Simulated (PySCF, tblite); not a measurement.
**C8H8N2Se, a complex of two parts: infrared bands, NMR shifts, interaction energy and core binding energies**

Wanted: the infrared bands, NMR shifts, interaction energy and core binding energies for `c1cc[se]c1` with `c1cnccn1`.

Programs: tblite 0.8.0 and PySCF 2.14.0. All values are calculated, for the isolated system unless a continuum is named. Atoms count from 0, parts from 1.

## 1. The system as given

19 atoms, charge 0, multiplicity 1; geometry: rigid parts in contact. Parts: 1 = atoms 0–8, `c1cc[se]c1`, charge 0; 2 = atoms 9–18, `c1cnccn1`, charge 0.

## 2. Bringing the parts together with GFN2-xTB

What the job is given:

```
{"job": {"kind": "dock", "xc": "GFN2-xTB", "basis": "xTB"}, "charge": 0, "multiplicity": 1, "parts": [{"atoms": "0-8", "charge": 0, "multiplicity": 1}, {"atoms": "9-18", "charge": 0, "multiplicity": 1}]}
C     -0.204892     0.326939     0.906412
C     -0.938548     0.097915    -0.283263
C     -0.199444    -0.375653    -1.317623
Se     1.585551    -0.588698    -0.864237
C      1.116852     0.034389     0.817722
H     -0.662773     0.701022     1.806649
H     -1.996596     0.285854    -0.356972
H     -0.552333    -0.615555    -2.304513
H      1.852184     0.133788     1.595825
C     -3.882014    -2.835874     1.310110
C     -3.718571    -1.785739     2.204980
N     -2.519184    -1.420828     2.630869
C     -1.482684    -2.100620     2.165536
C     -1.646048    -3.150575     1.270468
N     -2.845476    -3.515477     0.844725
H     -4.856059    -3.143068     0.955070
H     -4.557131    -1.223041     2.591689
H     -0.508604    -1.793392     2.520458
H     -0.807603    -3.712928     0.883052
```

Level: GFN2-xTB search for minima from random contacts, gas phase.

Command:

```sh
OMP_NUM_THREADS=1 python cluster_run.py task.json out
```

One launch serves the whole session: the jobs run in the order shown.

What it wrote:

```text
step      E/eV     max force
  0    -820.54006    0.074
  1    -820.54030    0.067
  2    -820.54102    0.080
  3    -820.54185    0.099
  4    -820.54265    0.096
  5    -820.54360    0.085
  6    -820.54467    0.097
  7    -820.54583    0.093
  8    -820.54697    0.081
  9    -820.54809    0.075
 10    -820.54921    0.085
 11    -820.55039    0.085
 12    -820.55154    0.071
 13    -820.55245    0.080
 14    -820.55305    0.076
 15    -820.55351    0.052
 16    -820.55395    0.048
 17    -820.55437    0.039
 18    -820.55477    0.050
 19    -820.55515    0.050
 20    -820.55552    0.046
 21    -820.55595    0.047
 22    -820.55646    0.062
 23    -820.55698    0.069
 24    -820.55743    0.050
 25    -820.55784    0.061
 26    -820.55833    0.073
 27    -820.55904    0.077
 28    -820.56005    0.092
 29    -820.56127    0.099
 30    -820.56254    0.123
 31    -820.56386    0.107
 32    -820.56531    0.088
 33    -820.56685    0.101
 34    -820.56832    0.099
 35    -820.56971    0.122
 36    -820.57017    0.150
 37    -820.57189    0.119
 38    -820.57287    0.079
 39    -820.57450    0.088
 40    -820.57501    0.070
 41    -820.57631    0.072
 42    -820.57764    0.093
 43    -820.57934    0.104
 44    -820.58093    0.122
 45    -820.57667    0.358
 46    -820.58370    0.099
 47    -820.58502    0.085
 48    -820.58857    0.194
 49    -820.59043    0.127
 50    -820.59382    0.104
 51    -820.59851    0.174
 52    -820.60103    0.112
 53    -820.60369    0.101
 54    -820.60586    0.164
 55    -820.60769    0.085
 56    -820.60925    0.083
 57    -820.61085    0.077
 58    -820.61185    0.072
 59    -820.61254    0.059
 60    -820.61319    0.049
 61    -820.61365    0.057
 62    -820.61393    0.036
 63    -820.61420    0.046
 64    -820.61448    0.061
 65    -820.61467    0.037
 66    -820.61480    0.038
 67    -820.61497    0.042
 68    -820.61524    0.044
 69    -820.61565    0.050
 70    -820.61625    0.069
 71    -820.61710    0.101
 72    -820.61831    0.118
 73    -820.61991    0.115
 74    -820.62185    0.128
 75    -820.62395    0.103
 76    -820.62593    0.091
 77    -820.62774    0.088
 78    -820.62892    0.112
 79    -820.63033    0.104
 80    -820.63164    0.071
 81    -820.63312    0.048
 82    -820.63345    0.044
 83    -820.63378    0.028
 84    -820.63397    0.028
 85    -820.63422    0.025
 86    -820.63437    0.026
 87    -820.63448    0.021
 88    -820.63456    0.021
 89    -820.63465    0.021
 90    -820.63476    0.025
 91    -820.63489    0.024
 92    -820.63505    0.023
 93    -820.63527    0.032
 94    -820.63556    0.042
 95    -820.63599    0.052
 96    -820.63659    0.056
 97    -820.63740    0.059
 98    -820.63835    0.079
 99    -820.63932    0.092
100    -820.64020    0.077
101    -820.64092    0.053
102    -820.64151    0.056
103    -820.64207    0.056
104    -820.64258    0.060
105    -820.64300    0.049
106    -820.64334    0.057
107    -820.64358    0.036
108    -820.64375    0.023
109    -820.64384    0.014

distinct minima (kcal/mol above the one taken): 0.00 2.17 -2.06 0.93
by PBE0-D3(BJ)/def2-SVP single points: 0.00 1.09 1.14 5.50
binding energy -5.177 kcal/mol
```

Relaxation path:

| step | energy from step 0 (eV) | largest force (eV/Å) |
| --- | --- | --- |
| 0 | 0.0000 | 0.0743 |
| 4 | -0.0026 | 0.0965 |
| 8 | -0.0069 | 0.0806 |
| 12 | -0.0115 | 0.0707 |
| 16 | -0.0139 | 0.0478 |
| 20 | -0.0155 | 0.0463 |
| 24 | -0.0174 | 0.0499 |
| 28 | -0.0200 | 0.0922 |
| 32 | -0.0252 | 0.0881 |
| 36 | -0.0301 | 0.1494 |
| 40 | -0.0349 | 0.0699 |
| 44 | -0.0409 | 0.1221 |
| 48 | -0.0485 | 0.1941 |
| 52 | -0.0610 | 0.1121 |
| 56 | -0.0692 | 0.0827 |
| 60 | -0.0731 | 0.0492 |
| 64 | -0.0744 | 0.0614 |
| 68 | -0.0752 | 0.0431 |
| 72 | -0.0782 | 0.1188 |
| 76 | -0.0859 | 0.0906 |
| 80 | -0.0916 | 0.0708 |
| 84 | -0.0939 | 0.0284 |
| 88 | -0.0945 | 0.0209 |
| 92 | -0.0950 | 0.0234 |
| 96 | -0.0965 | 0.0561 |
| 100 | -0.1001 | 0.0768 |
| 104 | -0.1025 | 0.0603 |
| 108 | -0.1037 | 0.0227 |
| 109 | -0.1038 | 0.0139 |

Distances of close pairs at the start and the end, largest changes first:

| bond | before (Å) | after (Å) | change (Å) |
| --- | --- | --- | --- |
| C2–Se3 | 1.854 | 1.853 | -0.001 |
| C0–H5 | 1.077 | 1.076 | -0.001 |
| N11–C12 | 1.324 | 1.323 | -0.001 |
| C13–H18 | 1.081 | 1.082 | +0.001 |
| C9–C10 | 1.389 | 1.389 | -0.001 |
| C0–C4 | 1.357 | 1.356 | -0.000 |
| C12–C13 | 1.389 | 1.390 | +0.000 |
| C9–H15 | 1.081 | 1.082 | +0.000 |

Contacts between the parts in the structure taken on (a selection, picked against the atoms' radii; other short pairs can be missing):

| atoms | distance (Å) | kind (by distance and angle) | angle (°) |
| --- | --- | --- | --- |
| C2···C13 | 3.32 | inside the van der Waals sum | – |

Minima and a leading contact of each: 0.00 kcal/mol, C2···C13 3.32 Å (inside the van der Waals sum); 2.17 kcal/mol, C1···N11 3.20 Å (inside the van der Waals sum); -2.06 kcal/mol, Se3···N11 2.70 Å (chalcogen bond); 0.93 kcal/mol, Se3···N14 2.91 Å (inside the van der Waals sum).

## 3. Infrared spectrum: GFN2-xTB

What the job is given:

```
{"job": {"kind": "ir", "xc": "GFN2-xTB", "basis": "xTB"}, "charge": 0, "multiplicity": 1, "parts": [{"atoms": "0-8", "charge": 0, "multiplicity": 1}, {"atoms": "9-18", "charge": 0, "multiplicity": 1}]}
C     -0.505527     0.602991     0.884360
C     -1.308456     0.124522    -0.179519
C     -0.718346    -0.822353    -0.950835
Se     0.996757    -1.221261    -0.375002
C      0.724861     0.037380     0.958956
H     -0.847358     1.352150     1.577400
H     -2.307030     0.486232    -0.359110
H     -1.148899    -1.322667    -1.799408
H      1.488456     0.254498     1.684095
C     -3.439432    -2.359468     0.886544
C     -3.239950    -1.555961     2.001629
N     -2.123152    -1.619025     2.709615
C     -1.201026    -2.475869     2.301205
C     -1.396808    -3.274528     1.180910
N     -2.518530    -3.218835     0.479555
H     -4.351293    -2.321725     0.306101
H     -3.984428    -0.849578     2.342493
H     -0.294387    -2.520393     2.888565
H     -0.648826    -3.977652     0.839401
```

With the program's defaults for keys left out, this is: GFN2-xTB harmonic vibrations, gas phase.

What it wrote:

```text
mode    cm-1     km/mol
  1       6.2      0.03
  2      23.3      0.13
  3      36.2      0.03
  4      60.8      0.08
  5      64.2      0.05
  6      75.9      0.05
  7     245.8      0.02
  8     355.2      2.49
  9     386.8     25.11
 10     441.8      1.36
 11     508.2      0.05
 12     579.5      0.06
 13     617.0     12.23
 14     656.9      0.02
 15     720.4     37.10
 16     725.1      0.21
 17     727.1     18.19
 18     734.0      0.22
 19     749.6      2.24
 20     799.2      1.84
 21     827.2      3.89
 22     856.7      0.11
 23     904.8      0.24
 24     905.4      0.11
 25     912.5      0.02
 26    1009.8     39.25
 27    1044.0      3.10
 28    1077.6      1.39
 29    1089.4      0.81
 30    1089.9      0.10
 31    1097.1      5.86
 32    1130.4      5.40
 33    1197.1      7.95
 34    1197.8      3.11
 35    1231.6     14.14
 36    1250.6      0.03
 37    1322.1     20.55
 38    1350.4     17.03
 39    1434.0     36.08
 40    1437.2     27.63
 41    1530.3      0.04
 42    1533.9      6.19
 43    1583.8      0.09
 44    3053.4     12.89
 45    3058.2      7.72
 46    3066.1      1.30
 47    3066.8     67.13
 48    3103.8      8.96
 49    3111.3      8.77
 50    3120.3     26.59
 51    3124.3     16.30
```

The strongest bands and the atoms that carry them:

| cm⁻¹ | km/mol | atoms |
| --- | --- | --- |
| 720 | 37.1 | H8 37 %, H7 34 % |
| 1010 | 39.2 | N14 21 %, N11 21 %, C9 12 %, C12 12 % |
| 1434 | 36.1 | C1 33 %, C0 33 %, C2 16 %, C4 16 % |
| 1437 | 27.6 | C13 14 %, C12 14 %, C9 14 %, C10 14 % |
| 3067 | 67.1 | H17 40 %, H16 31 %, H15 15 % |
| 3120 | 26.6 | H7 63 %, H8 14 % |

Strongest bands of the parts alone (cm⁻¹, km/mol): part 1: 722 (36), 1433 (43), 3118 (38); part 2: 1010 (45), 1437 (34), 3069 (88). Tight-binding stretches of bonds to Ge, As and heavier atoms can be hundreds of cm⁻¹ off.

On forming the cluster at 298.15 K and 1 atm (harmonic, kcal/mol): zero-point energy +0.37, all enthalpy terms beyond the electronic energy +1.19, −TΔS +8.97.

## 4. NMR shieldings: PBE0/pcSseg-1

Same as in step 3 but for these lines:

```diff
@@ -1,2 +1,2 @@
-{"job": {"kind": "ir", "xc": "GFN2-xTB", "basis": "xTB"}, "charge": 0, "multiplicity": 1, "parts": [{"atoms": "0-8", "charge": 0, "multiplicity": 1}, {"atoms": "9-18", "charge": 0, "multiplicity": 1}]}
+{"job": {"kind": "nmr", "xc": "PBE0", "basis": "pcSseg-1"}, "charge": 0, "multiplicity": 1, "parts": [{"atoms": "0-8", "charge": 0, "multiplicity": 1}, {"atoms": "9-18", "charge": 0, "multiplicity": 1}]}
 C     -0.505527     0.602991     0.884360
```

With the program's defaults for keys left out, this is: GIAO PBE0/pcSseg-1 NMR shielding, non-relativistic, gas phase.

What it wrote:

```text
coarse grid: 78792 points
cycle   1  E = -2819.5281132069  dE =  1.033e+00  |g| = 8.054e-01  |ddm| = 4.405e+00
cycle   2  E = -2819.4739835881  dE =  5.413e-02  |g| = 7.861e-01  |ddm| = 1.123e+00
cycle   3  E = -2819.5712129018  dE = -9.723e-02  |g| = 2.552e-01  |ddm| = 9.279e-01
cycle   4  E = -2819.5884243841  dE = -1.721e-02  |g| = 7.208e-02  |ddm| = 3.402e-01
cycle   5  E = -2819.5896586649  dE = -1.234e-03  |g| = 2.697e-02  |ddm| = 8.636e-02
cycle   6  E = -2819.5898357723  dE = -1.771e-04  |g| = 5.176e-03  |ddm| = 2.571e-02
cycle   7  E = -2819.5898396952  dE = -3.923e-06  |g| = 3.024e-03  |ddm| = 6.508e-03
final grid: 167704 points
cycle   8  E = -2819.5898340934  dE =  6.032e-06  |g| = 5.771e-03  |ddm| = 7.812e-03
cycle   9  E = -2819.5898084310  dE =  2.566e-05  |g| = 1.158e-02  |ddm| = 1.540e-02
cycle  10  E = -2819.5898423038  dE = -3.387e-05  |g| = 8.479e-04  |ddm| = 1.064e-02
cycle  11  E = -2819.5898424899  dE = -1.861e-07  |g| = 5.957e-05  |ddm| = 7.241e-04
cycle  12  E = -2819.5898424906  dE = -6.885e-10  |g| = 2.684e-05  |ddm| = 8.969e-05
converged SCF energy = -2819.5898424906

GIAO shielding tensors (ppm)
atom      isotropic    diamagn.    paramagn.     s11        s22        s33       span
  0 C       49.828     257.269    -207.441    -38.689     34.535    153.639    192.328
  1 C       52.291     258.804    -206.513    -32.671     34.452    155.092    187.763
  2 C       42.713     260.839    -218.127    -51.624     31.424    148.338    199.961
  3 Se    1197.119    3001.807   -1804.687    845.135   1326.581   1419.641    574.506
  4 C       47.035     259.178    -212.143    -48.158     43.565    145.698    193.856
  5 H       24.785      34.614      -9.829     21.962     24.733     27.661      5.699
  6 H       25.553      36.000     -10.447     23.493     25.173     27.995      4.502
  7 H       24.712      35.375     -10.663     21.646     24.733     27.757      6.111
  8 H       24.295      34.039      -9.744     21.337     23.447     28.100      6.763
  9 C       36.834     253.127    -216.293    -75.648     34.816    151.334    226.982
 10 C       36.643     252.942    -216.299    -75.525     33.882    151.571    227.096
 11 N     -113.402     326.289    -439.691   -458.391   -202.041    320.227    778.618
 12 C       33.590     252.881    -219.292    -78.349     24.208    154.910    233.259
 13 C       31.706     254.504    -222.798    -80.607     21.306    154.419    235.026
 14 N     -108.315     326.679    -434.994   -448.270   -195.890    319.216    767.486
 15 H       23.130      28.717      -5.587     19.825     23.423     26.144      6.319
 16 H       23.155      29.549      -6.395     19.943     23.380     26.141      6.198
 17 H       23.715      31.382      -7.667     20.228     24.442     26.474      6.246
 18 H       23.336      31.278      -7.942     20.159     23.523     26.327      6.168

== part 1 alone, relaxed ==
coarse grid: 37944 points
cycle   1  E = -2555.5711677704  dE = -1.367e-01  |g| = 7.595e-01  |ddm| = 3.125e+00
cycle   2  E = -2555.5240264540  dE =  4.714e-02  |g| = 7.101e-01  |ddm| = 8.928e-01
cycle   3  E = -2555.5989743728  dE = -7.495e-02  |g| = 2.319e-01  |ddm| = 8.269e-01
cycle   4  E = -2555.6142925513  dE = -1.532e-02  |g| = 5.331e-02  |ddm| = 3.151e-01
cycle   5  E = -2555.6150022594  dE = -7.097e-04  |g| = 1.701e-02  |ddm| = 5.866e-02
cycle   6  E = -2555.6150760069  dE = -7.375e-05  |g| = 2.272e-03  |ddm| = 1.569e-02
cycle   7  E = -2555.6150774152  dE = -1.408e-06  |g| = 3.325e-04  |ddm| = 2.461e-03
final grid: 79400 points
cycle   8  E = -2555.6150686586  dE = -3.689e-08  |g| = 2.498e-04  |ddm| = 1.080e-03
cycle   9  E = -2555.6150686592  dE = -6.376e-10  |g| = 2.426e-04  |ddm| = 4.127e-04
cycle  10  E = -2555.6150686697  dE = -1.046e-08  |g| = 4.327e-05  |ddm| = 1.996e-04
cycle  11  E = -2555.6150686701  dE = -4.761e-10  |g| = 1.276e-05  |ddm| = 5.106e-05
converged SCF energy = -2555.6150686701

GIAO shielding tensors (ppm)
atom      isotropic    diamagn.    paramagn.     s11        s22        s33       span
  0 C       53.293     251.824    -198.531    -31.126     41.200    149.806    180.932
  1 C       53.289     251.824    -198.535    -31.149     41.212    149.804    180.953
  2 C       45.088     254.906    -209.818    -49.838     41.792    143.311    193.149
  3 Se    1180.755    2996.964   -1816.209    834.932   1290.172   1417.161    582.229
  4 C       45.113     254.907    -209.794    -49.825     41.824    143.341    193.166
  5 H       24.373      30.416      -6.043     21.142     23.863     28.113      6.971
  6 H       24.370      30.413      -6.043     21.140     23.861     28.109      6.968
  7 H       24.008      30.392      -6.385     20.996     22.871     28.156      7.160
  8 H       24.008      30.393      -6.385     20.996     22.870     28.157      7.161

== part 2 alone, relaxed ==
coarse grid: 8952 points
cycle   1  E = -263.9256202226  dE =  1.133e+00  |g| = 2.572e-01  |ddm| = 3.029e+00
cycle   2  E = -263.9245568842  dE =  1.063e-03  |g| = 2.927e-01  |ddm| = 6.008e-01
cycle   3  E = -263.9418679561  dE = -1.731e-02  |g| = 6.409e-02  |ddm| = 2.896e-01
cycle   4  E = -263.9426634628  dE = -7.955e-04  |g| = 1.192e-02  |ddm| = 3.930e-02
cycle   5  E = -263.9426948246  dE = -3.136e-05  |g| = 3.926e-03  |ddm| = 1.438e-02
cycle   6  E = -263.9426983437  dE = -3.519e-06  |g| = 3.049e-04  |ddm| = 3.174e-03
final grid: 88304 points
cycle   7  E = -263.9743834517  dE = -2.856e-05  |g| = 5.722e-03  |ddm| = 2.206e-02
cycle   8  E = -263.9743830639  dE =  3.879e-07  |g| = 6.110e-03  |ddm| = 1.098e-02
cycle   9  E = -263.9743913464  dE = -8.283e-06  |g| = 1.067e-03  |ddm| = 5.336e-03
cycle  10  E = -263.9743915849  dE = -2.386e-07  |g| = 2.091e-04  |ddm| = 8.809e-04
cycle  11  E = -263.9743915933  dE = -8.378e-09  |g| = 2.799e-05  |ddm| = 1.287e-04
cycle  12  E = -263.9743915934  dE = -4.741e-11  |g| = 2.215e-05  |ddm| = 3.806e-05
converged SCF energy = -263.9743915934

GIAO shielding tensors (ppm)
atom      isotropic    diamagn.    paramagn.     s11        s22        s33       span
  0 C       35.751     253.465    -217.714    -76.616     34.431    149.438    226.054
  1 C       35.731     253.470    -217.739    -76.658     34.417    149.435    226.093
  2 N     -112.623     328.059    -440.682   -455.448   -199.266    316.845    772.293
  3 C       35.751     253.462    -217.711    -76.601     34.408    149.446    226.048
  4 C       35.736     253.470    -217.734    -76.657     34.435    149.432    226.089
  5 N     -112.647     328.061    -440.708   -455.567   -199.255    316.882    772.449
  6 H       22.834      30.214      -7.379     19.788     22.255     26.460      6.672
  7 H       22.832      30.211      -7.379     19.788     22.251     26.457      6.669
  8 H       22.835      30.213      -7.378     19.788     22.256     26.461      6.673
  9 H       22.832      30.212      -7.381     19.787     22.251     26.457      6.669
```

Wall time 2.2 min (1 thread of Arm Neoverse N1, shared host); peak memory 1.1 GiB.

Shifts follow as δ = σ(reference) − σ, with reference shieldings (ppm) from runs at the same level and on the same kind of geometry: $^{1}$H TMS 31.72, $^{13}$C TMS 186.9, $^{15}$N NH3 267.7, $^{77}$Se Me2Se 1758. The references are single molecules in the gas phase, so shifts against H2O, NH3, PH3, H3PO4 or CFCl3 are not on the usual liquid scales and can be off by tens of ppm.

| atoms | environment | σ (ppm) | δ (ppm) |
| --- | --- | --- | --- |
| C13 | carbon bonded to C, N, H | 31.7 | 155.2 |
| C12 | carbon bonded to C, N, H | 33.6 | 153.3 |
| C10 | carbon bonded to C, N, H | 36.6 | 150.3 |
| C9 | carbon bonded to C, N, H | 36.8 | 150.1 |
| C2 | carbon bonded to C, Se, H | 42.7 | 144.2 |
| C4 | carbon bonded to C, Se, H | 47.0 | 139.9 |
| C0 | carbon bonded to 2 C, H | 49.8 | 137.1 |
| C1 | carbon bonded to 2 C, H | 52.3 | 134.6 |
| H15 | hydrogen on a carbon bonded to C, N | 23.13 | 8.59 |
| H16 | hydrogen on a carbon bonded to C, N | 23.15 | 8.56 |
| H18 | hydrogen on a carbon bonded to C, N | 23.34 | 8.38 |
| H17 | hydrogen on a carbon bonded to C, N | 23.71 | 8.00 |
| H8 | hydrogen on a carbon bonded to C, Se | 24.29 | 7.42 |
| H7 | hydrogen on a carbon bonded to C, Se | 24.71 | 7.00 |
| H5 | hydrogen on a carbon bonded to 2 C | 24.79 | 6.93 |
| H6 | hydrogen on a carbon bonded to 2 C | 25.55 | 6.16 |
| Se3 | selenium bonded to 2 C | 1197 | 561 |
| N11 | nitrogen bonded to 2 C | -113.4 | 381.1 |
| N14 | nitrogen bonded to 2 C | -108.3 | 376.0 |

The run also stored atomic charges by several schemes (e):

| atoms | Mulliken | IAO | Hirshfeld | ESP fit |
| --- | --- | --- | --- | --- |
| C0 | -0.05 | -0.17 | -0.07 | -0.16 |
| C1 | -0.09 | -0.18 | -0.07 | -0.13 |
| C2 | -0.21 | -0.34 | -0.09 | -0.31 |
| Se3 | 0.15 | 0.38 | 0.15 | 0.12 |
| C4 | -0.23 | -0.35 | -0.10 | -0.33 |
| C9 | 0.08 | -0.04 | 0.01 | 0.14 |
| C10 | 0.07 | -0.04 | 0.01 | 0.16 |
| N11 | -0.37 | -0.25 | -0.14 | -0.43 |
| C12 | 0.10 | -0.03 | 0.01 | 0.06 |
| C13 | 0.08 | -0.03 | 0.01 | 0.26 |
| N14 | -0.37 | -0.25 | -0.15 | -0.48 |

Mayer bond orders: C0–C1 1.25, C1–C2 1.59, C2–Se3 1.19, Se3–C4 1.19, C4–C0 1.59, C9–C10 1.36, C10–N11 1.47, N11–C12 1.47, C12–C13 1.36, C13–N14 1.46, N14–C9 1.47.

Ring of atoms C0, C1, C2, Se3, C4: NICS(0) -14.0, NICS(1) -12.8, NICS(1)zz -32.5 ppm (means of both faces).

The two faces differ (NICS(1)zz -36.1 and -29.0 ppm).

Ring of atoms C9, C10, N11, C12, C13, N14: NICS(0) -6.7, NICS(1) -12.5, NICS(1)zz -35.8 ppm (means of both faces).

The two faces differ (NICS(1)zz -39.5 and -32.0 ppm).

Against the parts alone, each relaxed by itself:

| atom | σ alone (ppm) | σ in the cluster | shift on binding (ppm) |
| --- | --- | --- | --- |
| Se3 | 1180.76 | 1197.12 | -16.36 |
| N14 | -112.65 | -108.31 | -4.33 |
| C13 | 35.74 | 31.71 | +4.03 |
| C0 | 53.29 | 49.83 | +3.46 |
| C2 | 45.09 | 42.71 | +2.38 |
| H6 | 24.37 | 25.55 | -1.18 |
| H17 | 22.84 | 23.71 | -0.88 |
| H7 | 24.01 | 24.71 | -0.70 |
| H18 | 22.83 | 23.34 | -0.50 |

[end of part 1 of 4]
